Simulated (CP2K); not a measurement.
**C3H7NSi (SMILES C/C=C1\N[SiH2]1), run twice**

Aim: the energy of C3H7NSi at PM3.

The calculation is run with CP2K 2026.2.

4 further runs of the same task are left out: 4 set aside as unsound or not needed.

### Step 1. The molecule

The species is C3H7NSi (12 atoms), meant as a singlet with charge 0. SMILES: `C/C=C1\N[SiH2]1`. The shape comes from a force field and isn't a relaxed structure.

Bond lengths: C1–C2 1.428 Å, C2–C3 1.314 Å, C3–N4 1.330 Å, C3–Si5 1.756 Å, N4–Si5 1.682 Å, C1–H6 1.124 Å, C1–H7 1.128 Å, C1–H8 1.064 Å, C2–H9 1.117 Å, N4–H10 0.984 Å, Si5–H11 1.457 Å, Si5–H12 1.496 Å. Some angles: C1–C2–C3 123.4°, C2–C3–N4 145.9°, C2–C3–Si5 149.4°, N4–C3–Si5 64.3°, C3–N4–Si5 70.2°, C3–Si5–N4 45.4°, C1–C2–H9 114.3°, C3–C2–H9 122.3°, C2–C1–H6 113.7°, C2–C1–H7 113.4°.

### Step 2. The input as first written

molecule.inp reads:

```
&GLOBAL
   PROJECT_NAME molecule
   RUN_TYPE ENERGY
   PRINT_LEVEL MEDIUM
&END GLOBAL

&FORCE_EVAL
   METHOD QUICKSTEP
   &DFT
      CHARGE 0
      MULTIPLICITY 1
      &QS
         METHOD PM3
         EPS_DEFAULT 1.0E-10
         &SE
            &COULOMB
               CUTOFF [angstrom] 50
               RC_RANGE [angstrom] 0
            &END COULOMB
            &EXCHANGE
               CUTOFF [angstrom] 50
               RC_RANGE [angstrom] 0
            &END EXCHANGE
         &END SE
      &END QS
      &POISSON
         PERIODIC NONE
         POISSON_SOLVER ANALYTIC
      &END POISSON
      # self-consistent field
      &SCF
         SCF_GUESS ATOMIC
         EPS_SFC 1.0E-07
         MAX_SCF 150
         &DIAGONALIZATION
            ALGORITHM STANDARD
         &END DIAGONALIZATION
         &MIXING
            METHOD DIRECT_P_MIXING
            ALPHA 0.4
         &END MIXING
      &END SCF
      # extra output
      &PRINT
         &MOMENTS
            PERIODIC F
            REFERENCE COM
            MAX_MOMENT 1
         &END MOMENTS
         &MO ON
            ENERGIES T
            OCCUPATION_NUMBERS T
            NDIGITS 6
            &EACH
               QS_SCF 0
            &END EACH
            ADD_LAST NUMERIC
         &END MO
         &HIRSHFELD OFF
         &END HIRSHFELD
      &END PRINT
   &END DFT
   &SUBSYS
      # box in angstrom
      &CELL
         ABC [angstrom] 15.1 13.9 13.8
         PERIODIC NONE
      &END CELL
      &COORD
         UNIT bohr
         C     -2.6966392     1.3407607     2.1652482
         C     -0.5287454    -0.2373496     1.8572228
         C      0.5723980    -0.6366487    -0.3312690
         N      0.6933405     0.0296687    -2.7512523
         Si     3.0088219    -2.0452506    -2.0894702
         H     -2.3780314     2.9861452     3.4691592
         H     -3.3266739     2.2752303     0.3567803
         H     -4.3012056     0.3594259     2.8755962
         H      0.1678077    -1.1147494     3.6458486
         H      1.1359144     1.8254754    -2.9466499
         H      2.4666595    -4.3407009    -3.5084655
         H      5.3320512    -0.5463198    -2.6784978
      &END COORD
      &TOPOLOGY
         &CENTER_COORDINATES
         &END CENTER_COORDINATES
      &END TOPOLOGY
   &END SUBSYS
&END FORCE_EVAL
```

The run is started by

```
$ OMP_NUM_THREADS=1 cp2k.psmp molecule.inp > molecule.out
```

Output:

```text
Possible matches for unknown keyword

 EPS_SFC

   keyword EPS_SCF in section %__ROOT__%FORCE_EVAL%DFT%SCF score:  108
   keyword EPS_SCF in section %__ROOT__%FORCE_EVAL%DFT%XAS%SCF score:  108
   keyword EPS_LUMO in section %__ROOT__%FORCE_EVAL%DFT%SCF score:  106
   keyword EPS_DIIS in section %__ROOT__%FORCE_EVAL%DFT%SCF score:  106
   keyword EPS_LUMO in section %__ROOT__%FORCE_EVAL%DFT%XAS%SCF score:  106

 *******************************************************************************
 *   ___                                                                       *
 *  /   \                                                                      *
 * [ABORT]                                                                     *
 *  \___/             found an unknown keyword EPS_SFC in section SCF          *
 *    |                                                                        *
 *  O/|                                                                        *
 * /| |                                                                        *
 * / \                                               input/input_parsing.F:253 *
 *******************************************************************************

 ===== Routine Calling Stack =====

            5 section_vals_parse
            4 section_vals_parse
            3 section_vals_parse
            2 section_vals_parse
            1 read_input
```

Run time: 0.95 s. Hardware: 1 thread of Intel Xeon 6975P-C (Granite Rapids), shared host; peak memory 0.16 GiB.

### Step 3. Diagnosis

The input was rejected.

The log says `\___/             found an unknown keyword EPS_SFC in section SCF`. The fault: the input text is malformed or holds a word that the program doesn't know.

### Step 4. Try two

calc.inp reads:

```
&GLOBAL
  PROJECT calc
  RUN_TYPE ENERGY
  PRINT_LEVEL MEDIUM
&END GLOBAL

&FORCE_EVAL
  METHOD QS
  &DFT
    CHARGE 0
    MULTIPLICITY 1
    &QS
      METHOD PM3
      EPS_DEFAULT 1.0E-10
      &SE
        &COULOMB
          CUTOFF [angstrom] 50
          RC_RANGE [angstrom] 0
        &END COULOMB
        &EXCHANGE
          CUTOFF [angstrom] 50
          RC_RANGE [angstrom] 0
        &END EXCHANGE
      &END SE
    &END QS
    &POISSON
      PERIODIC NONE
      POISSON_SOLVER ANALYTIC
    &END POISSON
    &SCF
      SCF_GUESS ATOMIC
      EPS_SCF 1.0E-07
      MAX_SCF 150
      &DIAGONALIZATION
        ALGORITHM STANDARD
      &END DIAGONALIZATION
      &MIXING
        METHOD DIRECT_P_MIXING
        ALPHA 0.4
      &END MIXING
    &END SCF
    &PRINT
      &MOMENTS
        PERIODIC F
        REFERENCE COM
        MAX_MOMENT 1
      &END MOMENTS
      &MO ON
        ENERGIES T
        OCCUPATION_NUMBERS T
        NDIGITS 6
        &EACH
          QS_SCF 0
        &END EACH
        ADD_LAST NUMERIC
      &END MO
      &HIRSHFELD OFF
      &END HIRSHFELD
    &END PRINT
  &END DFT
  &SUBSYS
    &CELL
      ABC [angstrom] 15.1 13.9 13.8
      PERIODIC NONE
    &END CELL
    &COORD
      UNIT bohr
      C     -2.6966392     1.3407607     2.1652482
      C     -0.5287454    -0.2373496     1.8572228
      C      0.5723980    -0.6366487    -0.3312690
      N      0.6933405     0.0296687    -2.7512523
      Si     3.0088219    -2.0452506    -2.0894702
      H     -2.3780314     2.9861452     3.4691592
      H     -3.3266739     2.2752303     0.3567803
      H     -4.3012056     0.3594259     2.8755962
      H      0.1678077    -1.1147494     3.6458486
      H      1.1359144     1.8254754    -2.9466499
      H      2.4666595    -4.3407009    -3.5084655
      H      5.3320512    -0.5463198    -2.6784978
    &END COORD
    &TOPOLOGY
      &CENTER_COORDINATES
      &END CENTER_COORDINATES
    &END TOPOLOGY
  &END SUBSYS
&END FORCE_EVAL
```

The run is started by

```
$ OMP_NUM_THREADS=1 cp2k.psmp -i calc.inp > calc.out 2>&1
```

Output:

```text
CP2K| version string:                                       CP2K version 2026.2
[...]
 GLOBAL| Method name                                                        CP2K
[...]
 GLOBAL| Run type                                                         ENERGY
[...]
                             - Atoms:                                         12
[...]
                             - Spherical basis functions:                     27
[...]
 Number of electrons:                                                         28
[...]
     1 P_Mix/Diag. 0.40E+00    0.0     0.83189058       -17.9359068097 -1.79E+01
[...]
    24 DIIS/Diag.  0.19E-07    0.0     0.00000004       -25.5567969217 -8.53E-14
  *** SCF run converged in    24 steps ***
  Core-core repulsion energy [eV]:                           1887.84126190162146
  Core Hamiltonian energy [eV]:                             -1046.23416589707290
  Two-electron integral energy [eV]:                        -3074.08581437182193
  Electronic energy [eV]:                                   -2583.27707308298386
  Total energy [eV]:                                         -695.43581118136228
  Atomic reference energy [eV]:                               698.25233399644526
  Heat of formation [kcal/mol]:                                64.95056424287824
[...]
 SE_DIPOLE| Moment [Debye]         -1.19601903      -0.49174188      -0.49782655
 SE_DIPOLE| Derivative [a.u.]       0.00000000       0.00000000       0.00000000
 ENERGY| Total FORCE_EVAL ( QS ) energy [hartree]            -25.556796921734076
[...]
```

Wall time 0.89 s (1 thread of Intel Xeon 6975P-C (Granite Rapids), shared host); peak memory 0.18 GiB.

### Step 5. Results

Level: PM3.

```
         quantity          value
     total energy   -25.55680 Eh
    dipole moment         1.39 D
      HOMO energy       -8.14 eV
heat of formation  65.0 kcal/mol
```
